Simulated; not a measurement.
**Mg: short molecular dynamics**

Program: an electronic-structure code. Level of theory: DFT PBE, scalar-relativistic, plane waves, PAW. These are calculated values, not measurements.

**1. The structure to begin with**

The structure is hexagonal, space group P6_3/mmc (No. 194). The conventional cell has a = 3.209 Å, b = 3.209 Å, c = 5.210 Å, α = 90.00°, β = 90.00°, γ = 120.00°. Mg (site symmetry -6m2) is surrounded by 12 Mg at 3.20 to 3.21 Å.

Coordinates:

```
CELL_PARAMETERS angstrom
0.00000 5.55862 5.21033
-4.81391 -2.77931 5.21033
4.81391 -2.77931 5.21033
ATOMIC_POSITIONS crystal
Mg 0.30556 0.63889 0.30556
Mg 0.63889 0.63889 0.97222
Mg 0.30556 0.30556 0.63889
Mg 0.30556 0.97222 0.97222
Mg 0.63889 0.30556 0.30556
Mg 0.97222 0.63889 0.63889
Mg 0.97222 0.30556 0.97222
Mg 0.63889 0.97222 0.63889
Mg 0.97222 0.97222 0.30556
Mg 0.36111 0.69444 0.69444
Mg 0.69444 0.69444 0.36111
Mg 0.36111 0.36111 0.02778
Mg 0.36111 0.02778 0.36111
Mg 0.69444 0.36111 0.69444
Mg 0.02778 0.69444 0.02778
Mg 0.02778 0.36111 0.36111
Mg 0.69444 0.02778 0.02778
Mg 0.02778 0.02778 0.69444
```

No relaxation comes first: the listed cell is the starting point.

**2. The perfect supercell on the trajectory's mesh**

File input.yaml:

```yaml
crystal:
  lattice:
    - [1.0e-10, 5.5586213496, 5.21033]
    - [-4.8139072988, -2.7793106748, 5.21033]
    - [4.8139072987, -2.7793106748, 5.21033]
  atoms:
    - { symbol: Mg, position: [0.3055555556, 0.6388888889, 0.3055555556] }
    - { symbol: Mg, position: [0.6388888889, 0.6388888889, 0.9722222222] }
    - { symbol: Mg, position: [0.3055555556, 0.3055555556, 0.6388888889] }
    - { symbol: Mg, position: [0.3055555556, 0.9722222222, 0.9722222222] }
    - { symbol: Mg, position: [0.6388888889, 0.3055555556, 0.3055555556] }
    - { symbol: Mg, position: [0.9722222222, 0.6388888889, 0.6388888889] }
    - { symbol: Mg, position: [0.9722222222, 0.3055555556, 0.9722222222] }
    - { symbol: Mg, position: [0.6388888889, 0.9722222222, 0.6388888889] }
    - { symbol: Mg, position: [0.9722222222, 0.9722222222, 0.3055555556] }
    - { symbol: Mg, position: [0.3611111111, 0.6944444444, 0.6944444444] }
    - { symbol: Mg, position: [0.6944444444, 0.6944444444, 0.3611111111] }
    - { symbol: Mg, position: [0.3611111111, 0.3611111111, 0.0277777778] }
    - { symbol: Mg, position: [0.3611111111, 0.0277777778, 0.3611111111] }
    - { symbol: Mg, position: [0.6944444444, 0.3611111111, 0.6944444444] }
    - { symbol: Mg, position: [0.0277777778, 0.6944444444, 0.0277777778] }
    - { symbol: Mg, position: [0.0277777778, 0.3611111111, 0.3611111111] }
    - { symbol: Mg, position: [0.6944444444, 0.0277777778, 0.0277777778] }
    - { symbol: Mg, position: [0.0277777778, 0.0277777778, 0.6944444444] }
  symmetry: { detect: false }
basis:
  ecutwfc: 420
kpoints:
  mp_grid: { grid: [2, 2, 2], shift: [0.5, 0.5, 0.5] }
hamiltonian:
  xc: pbe
scf:
  occupations: { method: gaussian, width: 0.1 }
output:
  forces: true
  stress: true
  eigenvalues: true
```

The run is started by

```console
> dft run input.yaml --threads 4 --pin off --max-ram 5120MiB --backend cpu --events-out ev --progress --plain --runs-dir out
```

**Question.** How long does this run take on 4 threads of Arm Neoverse N1, shared host, and how much memory does it need?

About 7.3 s, with a peak of 0.99 GiB.
